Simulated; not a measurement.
# CH4F2Ge: rigid torsion scan from a Python script

Aim: a rigid torsion scan, for CH4F2Ge, run from a script.

Computed with an electronic-structure code, driven from Python. Level of theory: r2SCAN0/def2-SVP.

## 1. The system

Bond lengths: C1–Ge2 1.887 Å, Ge2–F3 1.724 Å, Ge2–F4 1.746 Å, C1–H5 1.162 Å, C1–H6 1.132 Å, C1–H7 1.121 Å, Ge2–H8 1.515 Å. Angles: C1–Ge2–F3 108.2°, C1–Ge2–F4 110.2°, C1–Ge2–H8 110.3°, F3–Ge2–F4 107.1°, F3–Ge2–H8 108.6°, F4–Ge2–H8 112.3°, Ge2–C1–H5 110.4°, Ge2–C1–H6 113.3°, Ge2–C1–H7 112.8°, H5–C1–H6 105.8°, H5–C1–H7 106.6°, H6–C1–H7 107.4°.

No structure file is read: the coordinates are typed or built in the script.

## 2. The code

File torsion_ch4f2ge.py:

```python
'''Energy of CH4F2Ge as one group turns about a bond.'''

import dft as az
from ase import Atoms

BASIS_SET = 'def2-SVP'
XC = 'R2SCAN0'
FMAX = 0.02

atoms = Atoms(['C', 'Ge', 'F', 'F', 'H', 'H', 'H', 'H'], positions=[
    (-0.2945, 0.915, -0.2039),
    (0.2457, -0.8451, 0.2102),
    (1.8918, -0.7965, 0.7217),
    (0.1825, -1.8462, -1.2186),
    (-1.3993, 0.9249, -0.5647),
    (-0.2541, 1.6168, 0.684),
    (0.3154, 1.3759, -1.0244),
    (-0.5953, -1.4021, 1.3399),
])

# start the scan from a relaxed geometry
first = (
    az.Crystal.molecule_from_ase(atoms).calculation()
    .basis(gaussian=BASIS_SET)
    .functional(XC)
    .relax(force_tolerance=FMAX, max_steps=80)
)
atoms.positions = first.run().report['positions_ang']

start = atoms.get_dihedral(2, 1, 0, 4)
energies = {}
for turn in range(0, 121, 15):
    turned = atoms.copy()
    turned.set_dihedral(2, 1, 0, 4, start + turn, indices=[0, 4, 5, 6])
    calculation = (
        az.Crystal.molecule_from_ase(turned).calculation()
        .basis(gaussian=BASIS_SET)
        .functional(XC)
    )
    energies[round((start + turn) % 360)] = calculation.run().report['free_energy_ev']
floor = min(energies.values())
print('dihedral F2-Ge1-C0-H4 (deg)   E - E(min) (kJ/mol)')
for angle, e in sorted(energies.items()):
    print(f'{angle:8d} {96.485332 * (e - floor):14.3f}  ' + '#' * int(30 * (e - floor) / max(max(energies.values()) - floor, 1e-9)))
```

## 3. The calls as engine input

The engine receives this input (first run):

```yaml
crystal:
  periodic: [false, false, false]
  atoms:
    - { symbol: C, position_ang: [-0.2945, 0.915, -0.2039] }
    - { symbol: Ge, position_ang: [0.2457, -0.8451, 0.2102] }
    - { symbol: F, position_ang: [1.8918, -0.7965, 0.7217] }
    - { symbol: F, position_ang: [0.1825, -1.8462, -1.2186] }
    - { symbol: H, position_ang: [-1.3993, 0.9249, -0.5647] }
    - { symbol: H, position_ang: [-0.2541, 1.6168, 0.684] }
    - { symbol: H, position_ang: [0.3154, 1.3759, -1.0244] }
    - { symbol: H, position_ang: [-0.5953, -1.4021, 1.3399] }
basis:
  gaussian:
    orbitals: def2-SVP
hamiltonian:
  xc: r2scan0
relax:
  f_tol: 0.02
  max_steps: 80
```

## 4. Running it

Command:

```bash
> python torsion_ch4f2ge.py
```

Standard output:

```text
dihedral F2-Ge1-C0-H4 (deg)   E - E(min) (kJ/mol)
     176          0.000
     191          0.258  ####
     206          0.897  ##############
     221          1.551  #########################
     236          1.848  ##############################
     251          1.622  ##########################
     266          1.015  ################
     281          0.398  ######
     296          0.155  ##
```

It took 77 s on 1 thread of Arm Neoverse V2, shared host; peak memory 0.29 GiB.

## 5. The relaxation of run 0, step by step

The steps of the relaxation:

| step | energy from step 1 (eV) | largest force component (eV/Å) |
| --- | --- | --- |
| 1 | 0.0000 | 1.8628 |
| 2 | -0.1764 | 0.5725 |
| 3 | -0.1936 | 0.1381 |
| 4 | -0.1949 | 0.0228 |
| 5 | -0.1951 | 0.0060 |

Step 1 is the start.

Before: Bond lengths: C1–Ge2 1.887 Å, Ge2–F3 1.724 Å, Ge2–F4 1.746 Å, C1–H5 1.162 Å, C1–H6 1.132 Å, C1–H7 1.121 Å, Ge2–H8 1.515 Å. Angles: C1–Ge2–F3 108.2°, C1–Ge2–F4 110.2°, C1–Ge2–H8 110.3°, F3–Ge2–F4 107.1°, F3–Ge2–H8 108.6°, F4–Ge2–H8 112.3°, Ge2–C1–H5 110.4°, Ge2–C1–H6 113.3°, Ge2–C1–H7 112.8°, H5–C1–H6 105.8°, H5–C1–H7 106.6°, H6–C1–H7 107.4°.

After: Bond lengths: C1–Ge2 1.912 Å, Ge2–F3 1.724 Å, Ge2–F4 1.724 Å, C1–H5 1.095 Å, C1–H6 1.095 Å, C1–H7 1.095 Å, Ge2–H8 1.521 Å. Angles: C1–Ge2–F3 108.6°, C1–Ge2–F4 108.6°, C1–Ge2–H8 120.1°, F3–Ge2–F4 104.1°, F3–Ge2–H8 107.2°, F4–Ge2–H8 107.2°, Ge2–C1–H5 110.4°, Ge2–C1–H6 110.4°, Ge2–C1–H7 108.9°, H5–C1–H6 109.1°, H5–C1–H7 109.0°, H6–C1–H7 109.0°.

Run 0 is this relaxation; the runs after it count from 1.

## 6. The runs side by side

The 9 runs, in the order started:

```csv
run,turn (°),energy from run 1 (eV),SCF cycles,CPU time (s)
1,0,0.0000,17,4.8
2,15,0.0027,16,4.7
3,30,0.0093,16,4.7
4,45,0.0161,17,4.7
5,60,0.0192,17,4.7
6,75,0.0168,16,4.8
7,90,0.0105,16,4.7
8,105,0.0041,17,4.8
9,120,0.0016,17,4.9
```

## 7. What came out

| quantity | value |
| --- | --- |
| runs compared | 9 |
| range of energy | 0.019 eV |
| lowest point, turn (°) | 0 |

In words: The lowest point lies at a turn of 0°, the highest 0.019 eV (1.8 kJ/mol) above it at 60°. The grid can miss the true lowest and highest points, and the rest of the molecule is held rigid. Run 0: The relaxation took 4 moves; the largest shift is 0.168 Å, of atom 8 (H). The scan is rigid and the energies are electronic, in a modest basis. With rigid groups the curve can differ much from the relaxed path, the start wasn't checked as a minimum of this torsion, and equivalent turns needn't return to the same energy.
